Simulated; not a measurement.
# BeP3: a trial structure relaxed

Where does BeP3 go from the start given, Cu3Au (L1_2) type (Pm-3m, No. 221)?

Computed with an electronic-structure code (DFT PBE, scalar-relativistic, plane waves, PAW, unless a step's input says otherwise).

## 1. The structure to begin with

Symmetry: Pm-3m, No. 221, cubic system. The conventional cell has a = 3.869 Å, b = 3.869 Å, c = 3.869 Å, α = 90.00°, β = 90.00°, γ = 90.00°. Be (site symmetry m-3m) is surrounded by 12 P at 2.74 Å. P (site symmetry 4/mmm) has 4 Be at 2.74 Å and 8 P at 2.74 Å as nearest neighbours.

Structure file:

```cif
data_structure
_symmetry_space_group_name_H-M 'Pm-3m'
_symmetry_Int_Tables_number 221
_cell_length_a 3.8694
_cell_length_b 3.8694
_cell_length_c 3.8694
_cell_angle_alpha 90.000
_cell_angle_beta 90.000
_cell_angle_gamma 90.000
_cell_volume 57.93
loop_
_atom_site_label
_atom_site_type_symbol
_atom_site_symmetry_multiplicity
_atom_site_Wyckoff_symbol
_atom_site_fract_x
_atom_site_fract_y
_atom_site_fract_z
_atom_site_occupancy
Be1 Be 1 a 0.00000 0.00000 0.00000 1
P1 P 3 c 0.00000 0.50000 0.50000 1
```

## 2. Quick check of gap, pressure and forces

The input, input.yaml:

```yaml
crystal:
  lattice:
    - [3.8694245395, 0.0, 0.0]
    - [0.0, 3.8694245395, 0.0]
    - [0.0, 0.0, 3.8694245395]
  atoms:
    - { symbol: Be, position: [0.0, 0.0, 0.0] }
    - { symbol: P, position: [0.0, 0.5, 0.5] }
    - { symbol: P, position: [0.5, 0.0, 0.5] }
    - { symbol: P, position: [0.5, 0.5, 0.0] }
basis:
  ecutwfc: 420
kpoints:
  mp_grid: { grid: [6, 6, 6] }
hamiltonian:
  xc: pbe
scf:
  occupations: { method: gaussian, width: 0.1 }
  lower_state_search: "off"
output:
  forces: true
  stress: true
  eigenvalues: true
```

The run is started by

```sh
$ dft run input.yaml --threads 1 --pin off --max-ram 2560MiB --backend cpu --events-out ev --progress --plain --runs-dir out
```

The program printed, cut to the lines that bear on the results:

```text
[...]
SCF converged after 6 iterations
Free energy (F): -2356.770535 eV
[...]
E sigma→0 (E₀):  -2356.764541 eV
Entropy (-TS):   -0.011987 eV (-2.997 meV/atom)
Fermi energy:    9.295155 eV
[...]
--- Forces (eV/Å), atoms counted from 1 ---
  atom   1  Be    -0.00000000     0.00000000    -0.00000000
  atom   2  P      0.00000000     0.00000000    -0.00000000
  atom   3  P      0.00000000    -0.00000000    -0.00000000
  atom   4  P     -0.00000000     0.00000000    -0.00000000
[...]
--- Stress (GPa, compression-positive) ---
       -6.942777       0.000000       0.000000
       -0.000000      -6.942777      -0.000000
        0.000000       0.000000      -6.942777
  P = ⅓ Tr σ = -6.9428 GPa (-69.428 kbar)
--- Band table (eV; the first three rows and the last of 20) ---
  k-point 0: bands = ["-5.8333", "1.8468", "1.8468", "3.6268", "3.6268", "3.6268", "7.8963", "10.3989", "10.3989", "10.3989", "12.1062", "12.1062", "12.1062"]
[...]
```

Run time: 1.2 s. Hardware: 1 thread of Arm Neoverse V1, shared host; peak memory 0.28 GiB.

Read-out: pressure -6.9 GPa, largest force 0.00 eV/Å, gap on this mesh none (metal). With stress or forces this large, a rough relaxation on a coarse mesh goes ahead of the careful one.

## 3. A loose first relaxation

input.yaml: that of step 2 with these lines changed.

```diff
@@ -13,3 +13,3 @@
 kpoints:
-  mp_grid: { grid: [6, 6, 6] }
+  mp_grid: { grid: [4, 4, 4] }
 hamiltonian:
@@ -23 +23,6 @@
   eigenvalues: true
+relax:
+  adjacent_minimum: "off"
+  f_tol: 0.04
+  max_steps: 70
+  cell: { stress_tol: 0.4 }
```

The run is started by

```sh
$ dft run input.yaml --threads 1 --pin off --max-ram 2560MiB --backend cpu --events-out ev --progress --plain --runs-dir out
```

The program printed:

```text
Warning: RAYON_NUM_THREADS=1 ignored (pool sized by the plan → 1); use --threads N
Engine: dft, aarch64-unknown-linux-gnu
Pseudopotentials: kind: paw
Pseudopotential: Be, paw, valence charge 2, recommended cutoff 420 eV (normal), Be.paw
Pseudopotential: P, paw, valence charge 5, recommended cutoff 420 eV (normal), P.paw
Functional definition: PBE
  parameter kappa = 0.804
  parameter beta = 0.06672455060314922
  exchange = pbe_x(kappa = kappa, mu = beta*pi^2/3)
  correlation = pbe_c(beta = beta)
Crystal: 4 atoms, lattice volume = 57.935 Å³
Basis set: ecut = 420 eV, 1141 PW (Γ), exchange–correlation on 54×54×54 points (8 copies of the dense FFT grid, shifted against one another)
Bands: 13, of which v1, the nominal top of the filled ones, is band 9 counted from 1 (8 counted from 0)
Symmetry: 48 space group operations
Space group: Pm-3m (ITA 221), of the structure as read, at distance tolerance 3.9e-5 Å
k-points: 10 of 64
Non-local potential: Be, projectors of the file, l = 0: 2, l = 1: 2, l = 2: 1
Non-local potential: P, projectors of the file, l = 0: 2, l = 1: 2, l = 2: 2
PAW form: soft (Blöchl's): semilocal exchange-correlation on the pseudo side does not see the compensation charge
PAW one-centre angular grid: Be, 110 points (default); XC on 64 Gauss nodes
PAW one-centre angular grid: P, 110 points (default); XC on 64 Gauss nodes
Initial density: superposition of atomic densities (neutral atoms: chi_scale 0, normalization atom), corrected by the library's trained network
Initial wavefunctions: pseudopotential atomic-orbital guess
Functional: x = pbe(κ = 0.804, μ = 0.2195149727645171), c = pbe(β = 0.06672455060314922)
SCF iter   1: F=—  HF=-2356.621393 eV  |F-HF|=—  |Δ(HF+E_count)|=         —  Δρ=7.13e-3  dr2=6.01e-2  ethr=1.77e-3  ⟨swp⟩=5.8  Hψ=844  notcnv=0
preconditioner: auto → none  [insulator: Δε(μ)=0.273 eV  Ē_g=8.198 eV  σ=0.100 eV  W_gap=0.72  n_scr=6 (ndim 8)  ℏωp=20.1 eV  f_vac=0.000  D(μ)=2.97/eV (n_scr^D=26)  ε∞_Penn≈7.0]
SCF iter   2: F=—  HF=-2356.606752 eV  |F-HF|=—  |Δ(HF+E_count)|=   1.46e-2  Δρ=1.85e-3  dr2=3.68e-3  ethr=3.54e-4  ⟨swp⟩=2.3  Hψ=283  notcnv=0  defer=2
SCF iter   3: F=—  HF=-2356.606132 eV  |F-HF|=—  |Δ(HF+E_count)|=   6.21e-4  Δρ=8.09e-4  dr2=2.80e-4  ethr=2.16e-5  ⟨swp⟩=2.0  Hψ=163  notcnv=0  defer=2
SCF iter   4: F=—  HF=-2356.606151 eV  |F-HF|=—  |Δ(HF+E_count)|=   1.97e-5  Δρ=1.16e-4  dr2=7.86e-6  ethr=1.65e-6  ⟨swp⟩=2.4  Hψ=201  notcnv=0  defer=2
SCF iter   5: F=—  HF=-2356.606175 eV  |F-HF|=—  |Δ(HF+E_count)|=   2.37e-5  Δρ=2.55e-5  dr2=1.02e-6  ethr=4.62e-8  ⟨swp⟩=2.5  Hψ=201  notcnv=0  defer=2
SCF iter   6: F=-2356.606175 eV  HF=-2356.606175 eV  |F-HF|=3.38e-8  |Δ(HF+E_count)|=   2.22e-7  Δρ=5.41e-6  dr2=4.37e-8  ethr=5.88e-10  ⟨swp⟩=5.3  Hψ=652  notcnv=0
SCF 1 converged in 6 iterations: F = -2356.606175 eV  dr2 = 4.37e-8
relax step   1: F+E_penalty+E_count = -2356.60617484 eV  Δ(F+E_penalty+E_count) = +0.000e0 eV  max|allowed force component| = 3.817e-30 eV/Å  Δτ_max = 0.0000 Å  P = -5.846 GPa  Ω = 57.935 Å³  (6 SCF iters, dr2 threshold 1.00e-7 eV, accepted)
Crystal: 4 atoms, lattice volume = 53.834 Å³
Basis set: ecut = 420 eV, 1021 PW (Γ), exchange–correlation on 54×54×54 points (8 copies of the dense FFT grid, shifted against one another)
Initial density: handed on by an earlier stage of this run
Initial wavefunctions: those handed on with the density
iter 1 solved again at ethr=3.13e-4 eV; its pass at ethr=3.10e-3 eV (dr2=5.31e-2 eV) is discarded
SCF iter   1: F=—  HF=-2356.706927 eV  |F-HF|=—  |Δ(HF+E_count)|=         —  Δρ=5.95e-3  dr2=5.21e-2  ethr=3.13e-4  ⟨swp⟩=1.0  Hψ=943  notcnv=0
preconditioner: auto → none  [insulator: Δε(μ)=0.239 eV  Ē_g=8.664 eV  σ=0.100 eV  W_gap=0.69  n_scr=6 (ndim 8)  ℏωp=20.9 eV  f_vac=0.000  D(μ)=4.02/eV (n_scr^D=32)  ε∞_Penn≈6.8]
SCF iter   2: F=—  HF=-2356.691948 eV  |F-HF|=—  |Δ(HF+E_count)|=   1.50e-2  Δρ=1.10e-3  dr2=1.15e-3  ethr=3.07e-4  ⟨swp⟩=2.2  Hψ=215  notcnv=0
SCF iter   3: F=—  HF=-2356.691682 eV  |F-HF|=—  |Δ(HF+E_count)|=   2.67e-4  Δρ=4.43e-4  dr2=1.34e-4  ethr=6.77e-6  ⟨swp⟩=2.3  Hψ=209  notcnv=0
SCF iter   4: F=—  HF=-2356.691614 eV  |F-HF|=—  |Δ(HF+E_count)|=   6.79e-5  Δρ=1.44e-4  dr2=2.18e-5  ethr=7.86e-7  ⟨swp⟩=2.4  Hψ=185  notcnv=0
iter 5 did not close the SCF: its close was put off for the readings that it lacked (scf_convergence_deferred on its scf_iter line)
SCF iter   5: F=-2356.691609 eV  HF=-2356.691609 eV  |F-HF|=1.76e-7  |Δ(HF+E_count)|=   4.76e-6  Δρ=2.45e-5  dr2=3.76e-7  ethr=1.28e-7  ⟨swp⟩=2.1  Hψ=203  notcnv=0
SCF iter   6: F=-2356.691609 eV  HF=-2356.691609 eV  |F-HF|=1.40e-9  |Δ(HF+E_count)|=   4.57e-8  Δρ=3.49e-6  dr2=5.89e-9  ethr=2.21e-9  ⟨swp⟩=3.2  Hψ=594  notcnv=0
SCF 2 converged in 6 iterations: F = -2356.691609 eV  dr2 = 5.89e-9
relax step   2: F+E_penalty+E_count = -2356.69160880 eV  Δ(F+E_penalty+E_count) = -8.543e-2 eV  max|allowed force component| = 2.186e-30 eV/Å  Δτ_max = 0.0000 Å  P = -0.767 GPa  Ω = 53.834 Å³  energy of the carried Pulay correction = +6.763e-4 eV  (6 SCF iters, dr2 threshold 4.00e-7 eV, accepted)
Crystal: 4 atoms, lattice volume = 53.264 Å³
iter 1 solved again at ethr=9.81e-6 eV; its pass at ethr=3.10e-3 eV (dr2=1.67e-3 eV) is discarded
SCF iter   1: F=—  HF=-2356.693710 eV  |F-HF|=—  |Δ(HF+E_count)|=         —  Δρ=1.10e-3  dr2=1.64e-3  ethr=9.81e-6  ⟨swp⟩=1.7  Hψ=814  notcnv=0
preconditioner: auto → none  [insulator: Δε(μ)=0.148 eV  Ē_g=8.734 eV  σ=0.100 eV  W_gap=0.60  n_scr=6 (ndim 8)  ℏωp=21.0 eV  f_vac=0.000  D(μ)=4.55/eV (n_scr^D=56)  ε∞_Penn≈6.8]
SCF iter   2: F=—  HF=-2356.693296 eV  |F-HF|=—  |Δ(HF+E_count)|=   4.13e-4  Δρ=1.91e-4  dr2=3.11e-5  ethr=9.64e-6  ⟨swp⟩=2.4  Hψ=191  notcnv=0
SCF iter   3: F=—  HF=-2356.693248 eV  |F-HF|=—  |Δ(HF+E_count)|=   4.86e-5  Δρ=7.01e-5  dr2=2.88e-6  ethr=1.83e-7  ⟨swp⟩=2.3  Hψ=204  notcnv=0
iter 4 did not close the SCF: its close was put off for the readings that it lacked (scf_convergence_deferred on its scf_iter line)
SCF iter   4: F=-2356.693247 eV  HF=-2356.693247 eV  |F-HF|=2.28e-8  |Δ(HF+E_count)|=   7.66e-7  Δρ=1.76e-5  dr2=1.23e-7  ethr=1.69e-8  ⟨swp⟩=2.4  Hψ=185  notcnv=0
iter 5 did not close the SCF: its close was put off for the readings that it lacked (scf_convergence_deferred on its scf_iter line)
SCF iter   5: F=-2356.693247 eV  HF=-2356.693247 eV  |F-HF|=3.66e-10  |Δ(HF+E_count)|=   1.10e-8  Δρ=1.74e-6  dr2=1.48e-9  ethr=7.26e-10  ⟨swp⟩=2.0  Hψ=208  notcnv=0
SCF iter   6: F=-2356.693247 eV  HF=-2356.693247 eV  |F-HF|=0.00e0  |Δ(HF+E_count)|=  1.91e-11  Δρ=1.01e-7  dr2=4.70e-12  ethr=8.69e-12  ⟨swp⟩=1.0  Hψ=361  notcnv=0
SCF 3 converged in 6 iterations: F = -2356.693247 eV  dr2 = 4.70e-12
relax step   3: F+E_penalty+E_count = -2356.69324682 eV  Δ(F+E_penalty+E_count) = -1.638e-3 eV  max|allowed force component| = 2.067e-30 eV/Å  Δτ_max = 0.0000 Å  P = -0.102 GPa  Ω = 53.264 Å³  energy of the carried Pulay correction = +7.742e-4 eV  (6 SCF iters, dr2 threshold 4.00e-7 eV, accepted)
Initial wavefunctions: pseudopotential atomic-orbital guess (no wavefunctions were taken with the density)
iter 1 solved again at ethr=3.52e-8 eV; its pass at ethr=3.10e-3 eV (dr2=5.98e-6 eV) is discarded
SCF iter   1: F=—  HF=-2356.692815 eV  |F-HF|=—  |Δ(HF+E_count)|=         —  Δρ=4.14e-5  dr2=8.05e-8  ethr=3.52e-8  ⟨swp⟩=3.3  Hψ=1251  notcnv=0
preconditioner: auto → none  [insulator: Δε(μ)=0.125 eV  Ē_g=8.735 eV  σ=0.100 eV  W_gap=0.54  n_scr=6 (ndim 8)  ℏωp=21.0 eV  f_vac=0.000  D(μ)=4.75/eV (n_scr^D=56)  ε∞_Penn≈6.8]
SCF iter   2: F=—  HF=-2356.692770 eV  |F-HF|=—  |Δ(HF+E_count)|=   4.45e-5  Δρ=2.11e-5  dr2=2.14e-8  ethr=4.73e-10  ⟨swp⟩=2.2  Hψ=205  notcnv=0
iter 3 did not close the SCF: its close was put off for the readings that it lacked (scf_convergence_deferred on its scf_iter line)
SCF iter   3: F=-2356.692771 eV  HF=-2356.692771 eV  |F-HF|=9.35e-10  |Δ(HF+E_count)|=   2.18e-7  Δρ=1.47e-6  dr2=1.75e-9  ethr=1.26e-10  ⟨swp⟩=2.0  Hψ=216  notcnv=0
iter 4 did not close the SCF: its close was put off for the readings that it lacked (scf_convergence_deferred on its scf_iter line)
SCF iter   4: F=-2356.692771 eV  HF=-2356.692771 eV  |F-HF|=2.09e-11  |Δ(HF+E_count)|=  6.68e-11  Δρ=3.16e-7  dr2=5.60e-11  ethr=1.03e-11  ⟨swp⟩=2.6  Hψ=211  notcnv=0
iter 5 did not close the SCF: its close was put off for the readings that it lacked (scf_convergence_deferred on its scf_iter line)
SCF iter   5: F=-2356.692771 eV  HF=-2356.692771 eV  |F-HF|=4.09e-12  |Δ(HF+E_count)|=  9.09e-13  Δρ=9.51e-8  dr2=7.89e-12  ethr=1.00e-12  ⟨swp⟩=2.1  Hψ=163  notcnv=0
SCF iter   6: F=-2356.692771 eV  HF=-2356.692771 eV  |F-HF|=1.82e-12  |Δ(HF+E_count)|=  4.55e-13  Δρ=2.63e-8  dr2=5.34e-13  ethr=1.00e-12  ⟨swp⟩=1.3  Hψ=335  notcnv=0
SCF 4 converged in 6 iterations: F = -2356.692771 eV  dr2 = 5.34e-13
relax step   4: F+E_penalty+E_count = -2356.69277066 eV  Δ(F+E_penalty+E_count) = +4.762e-4 eV  max|allowed force component| = 9.039e-31 eV/Å  Δτ_max = 0.0000 Å  P = -0.120 GPa  Ω = 53.264 Å³  stress off target by 1.20e-1 GPa  SCF on the basis re-selected at this cell (its energy is not comparable with the rows above)  (6 SCF iters)
basis re-selected at this cell: Δ(F+E_penalty+E_count) = +4.762e-4 eV, ΔP = -0.018 GPa vs the last step (what re-selecting the basis moved, of the pressure what is left beyond the Pulay correction that the steps carried, after the strain that the cell walked since its last selection, with what the two solves' SCF thresholds leave and, on support functions, any second-order correction that the steps lacked; it is no measure of the basis error at this ecutwfc). This SCF's stress stands 1.20e-1 GPa from its target on what of the cell is left free (relax.cell.stress_tol is 4.00e-1 GPa) and its largest allowed force component is 9.04e-31 eV/Å (relax.f_tol is 4.00e-2 eV/Å): within both
SCF converged after 6 iterations
Free energy (F): -2356.692771 eV
Harris-Foulkes:  -2356.692771 eV  (|F-HF|=1.82e-12)
Internal energy: -2356.669021 eV  (E = F + TS)
E sigma→0 (E₀):  -2356.680896 eV
Entropy (-TS):   -0.023750 eV (-5.937 meV/atom)
Fermi energy:    10.718491 eV
--- Per-component energies (eV) ---
  E_band       = 70.413491
  E_kinetic    = 227.735021
  E_local      = -76.081739  (includes V_loc(G=0)·N_el)
  E_nonlocal   = 105.085934
  E_hartree    = 19.708802
  E_xc         = -203.155313
  E_vxc        = -202.167592  (∫ρ·V_xc dr)
  E_paw        = -1766.957478  (= ΣΔE_a)
  E_vpaw       = -23.575742  (= ΣTr[D̂ρ^β])
  E_aug_tail   = 0.000011  (compensation charges beyond the density's cutoff)
  E_ewald      = -663.004258
  E_smearing   = -0.023750  (= −TS)
  E_closure    = 0.000000  (closes the sum)
  Σ components = -2356.692771   (vs F -2356.692771, Δ=0.00e0)
--- Forces (eV/Å), atoms counted from 1 ---
  atom   1  Be     0.00000000     0.00000000     0.00000000
  atom   2  P      0.00000000    -0.00000000     0.00000000
  atom   3  P      0.00000000     0.00000000    -0.00000000
  atom   4  P      0.00000000    -0.00000000    -0.00000000
  max |Σ_I F_I| component: 2.70e-30 eV/Å
--- Stress (GPa, compression-positive) ---
       -0.120055       0.000000       0.000000
        0.000000      -0.120055      -0.000000
        0.000000      -0.000000      -0.120055
  P = ⅓ Tr σ = -0.1201 GPa (-1.201 kbar)
--- Band table (eV; the first three rows and the last of 10) ---
  k-point 0: bands = ["-5.5161", "3.0714", "3.0714", "4.2649", "4.2649", "4.2649", "8.8110", "11.7273", "11.7273", "11.7273", "13.4463", "13.4463", "13.4463"]
  k-point 1: bands = ["-4.9547", "-0.0058", "3.4169", "4.8272", "4.8272", "6.7049", "9.6502", "9.6502", "9.9247", "10.7987", "11.5733", "13.1500", "13.1500"]
  k-point 2: bands = ["-3.8201", "-2.2298", "3.8681", "5.9979", "5.9979", "7.4354", "7.4354", "8.5650", "8.7399", "8.8167", "13.8855", "13.8855", "15.1804"]
  k-point 9: bands = ["0.0277", "0.0277", "0.0277", "1.7238", "3.2794", "3.2794", "3.2794", "7.6066", "15.9497", "15.9497", "16.3365", "16.3365", "16.3365"]
--- Relaxed structure (3 steps of the walk, 3 accepted, 1 SCFs on fresh bases) ---
  F+E_penalty+E_count = -2356.69277066 eV   max|allowed force component| = 9.039e-31 eV/Å   (the final SCF, on the basis selected at the relaxed cell)
  cell:  # Å, volume = 53.2643 Å³
    - [3.7625187404724927, -3.851859888774471e-34, 8.987673073807101e-34]
    - [-8.987673073807101e-34, 3.7625187404724922, 0.0]
    - [8.987673073807101e-34, 0.0, 3.7625187404724922]
  atoms:
    - { symbol: Be, position: [2.5923454572170555e-35, 1.5554072743300926e-36, -1.814641820051731e-36] }
    - { symbol: P, position: [9.332443645983574e-36, 0.49999999999999994, 0.49999999999999994] }
    - { symbol: P, position: [0.5, -7.777036371651161e-36, 0.49999999999999994] }
    - { symbol: P, position: [0.5, 0.49999999999999994, 2.3331109114947817e-36] }
```

It took 3.3 s on 1 thread of Arm Neoverse V1, shared host; peak memory 0.28 GiB.

Relaxation path:

| step | energy from step 1 (eV/cell) | largest force component (eV/Å) | pressure (GPa) | volume (Å³) |
| --- | --- | --- | --- | --- |
| 1 | 0.0000 | 0.0000 | -5.85 | 57.93 |
| 2 | -0.0854 | 0.0000 | -0.77 | 53.83 |
| 3 | -0.0871 | 0.0000 | -0.10 | 53.26 |
| 4 | -0.0866 | 0.0000 | -0.12 | 53.26 |

Step 1 is the start. Step 4 repeats the geometry before it on a plane-wave basis chosen anew for that cell, so its energy need not be comparable with the rows above.

|  | before | after | change |
| --- | --- | --- | --- |
| a (Å) | 3.869 | 3.763 | -2.8 % |
| b (Å) | 3.869 | 3.763 | -2.8 % |
| c (Å) | 3.869 | 3.763 | -2.8 % |
| volume (Å³/atom) | 14.48 | 13.32 | -8.1 % |
| shortest distance (Å) | 2.736 | 2.661 | -2.8 % |
| space group (0.01 Å) | Pm-3m | Pm-3m | same |

Forces and stress were held to the start's 48 operations: a distortion of lower symmetry was not tested.

## 4. Full relaxation

The input, input.yaml:

```yaml
crystal:
  lattice:
    - [3.7625187405, 0.0, 0.0]
    - [0.0, 3.7625187405, 0.0]
    - [0.0, 0.0, 3.7625187405]
  atoms:
    - { symbol: Be, position: [0.0, 0.0, 0.0] }
    - { symbol: P, position: [0.0, 0.5, 0.5] }
    - { symbol: P, position: [0.5, 0.0, 0.5] }
    - { symbol: P, position: [0.5, 0.5, 0.0] }
basis:
  ecutwfc: 420
kpoints:
  mp_grid: { grid: [12, 12, 12] }
hamiltonian:
  xc: pbe
scf:
  occupations: { method: gaussian, width: 0.1 }
output:
  forces: true
  stress: true
  eigenvalues: true
relax:
  adjacent_minimum: "off"
  f_tol: 0.01
  max_steps: 80
  cell: { stress_tol: 0.05 }
```

The run is started by

```sh
$ dft run input.yaml --threads 1 --pin off --max-ram 2560MiB --backend cpu --events-out ev --progress --plain --runs-dir out
```

The program printed, cut to the lines that bear on the results:

```text
Warning: RAYON_NUM_THREADS=1 ignored (pool sized by the plan → 1); use --threads N
[...]
[... 4 set-up lines as earlier in the session ...]
[...]
Crystal: 4 atoms, lattice volume = 53.264 Å³
Basis set: ecut = 420 eV, 1021 PW (Γ), exchange–correlation on 54×54×54 points (8 copies of the dense FFT grid, shifted against one another)
Bands: 13, of which v1, the nominal top of the filled ones, is band 9 counted from 1 (8 counted from 0)
[... 1 set-up line as earlier in the session ...]
Space group: Pm-3m (ITA 221), of the structure as read, at distance tolerance 3.8e-5 Å
k-points: 84 of 1728
[...]
SCF iter   1: F=—  HF=-2356.873682 eV  |F-HF|=—  |Δ(HF+E_count)|=         —  Δρ=3.39e-3  dr2=1.12e-2  ethr=1.77e-3  ⟨swp⟩=6.0  Hψ=7163  notcnv=0
[...]
       -0.000000      -0.002387      -0.000000
       -0.000000      -0.000000      -0.002387
  P = ⅓ Tr σ = -0.0024 GPa (-0.024 kbar)
--- Band table (eV; the first three rows and the last of 84) ---
  k-point 0: bands = ["-5.4409", "3.2304", "3.2304", "4.3693", "4.3693", "4.3693", "8.9336", "11.8759", "11.8759", "11.8759", "13.6252", "13.6252", "13.6252"]
[...]
--- Relaxed structure (3 steps of the walk, 3 accepted, 1 SCFs on fresh bases) ---
  F+E_penalty+E_count = -2356.87211804 eV   max|allowed force component| = 9.738e-31 eV/Å   (the final SCF, on the basis selected at the relaxed cell)
  cell:  # Å, volume = 52.7593 Å³
    - [3.7505912516624016, -9.950638046000717e-34, 1.925929944387236e-34]
    - [-1.0592614694129797e-33, 3.7505912516624016, 0.0]
    - [2.246918268451775e-34, 0.0, 3.7505912516624016]
  atoms:
    - { symbol: Be, position: [-1.099726114410667e-36, 1.1997012157225047e-36, 3.3325033770077154e-38] }
    - { symbol: P, position: [1.9661769924359025e-36, 0.5, 0.5] }
    - { symbol: P, position: [0.5, -1.333001350797174e-37, 0.5] }
    - { symbol: P, position: [0.5, 0.5, -9.997510130974528e-38] }
```

It took 18 s on 1 thread of Arm Neoverse V1, shared host; peak memory 0.34 GiB.

Step by step:

```csv
step,energy from step 1 (eV/cell),largest force component (eV/Å),pressure (GPa),volume (Å³)
1,0.0000,0.0000,-0.81,53.26
2,-0.0013,0.0000,-0.22,52.90
3,-0.0014,0.0000,0.00,52.76
4,-0.0013,0.0000,0.00,52.76
```

Step 1 is the start. Step 4 repeats the geometry before it on a plane-wave basis chosen anew for that cell, so its energy need not be comparable with the rows above.

|  | before | after | change |
| --- | --- | --- | --- |
| a (Å) | 3.763 | 3.751 | -0.3 % |
| b (Å) | 3.763 | 3.751 | -0.3 % |
| c (Å) | 3.763 | 3.751 | -0.3 % |
| volume (Å³/atom) | 13.32 | 13.19 | -0.9 % |
| shortest distance (Å) | 2.661 | 2.652 | -0.3 % |
| space group (0.01 Å) | Pm-3m | Pm-3m | same |

The run keeps the 48 symmetry operations of the start, so it could not have lowered the symmetry.

(Part 1 of 2 ends here.)
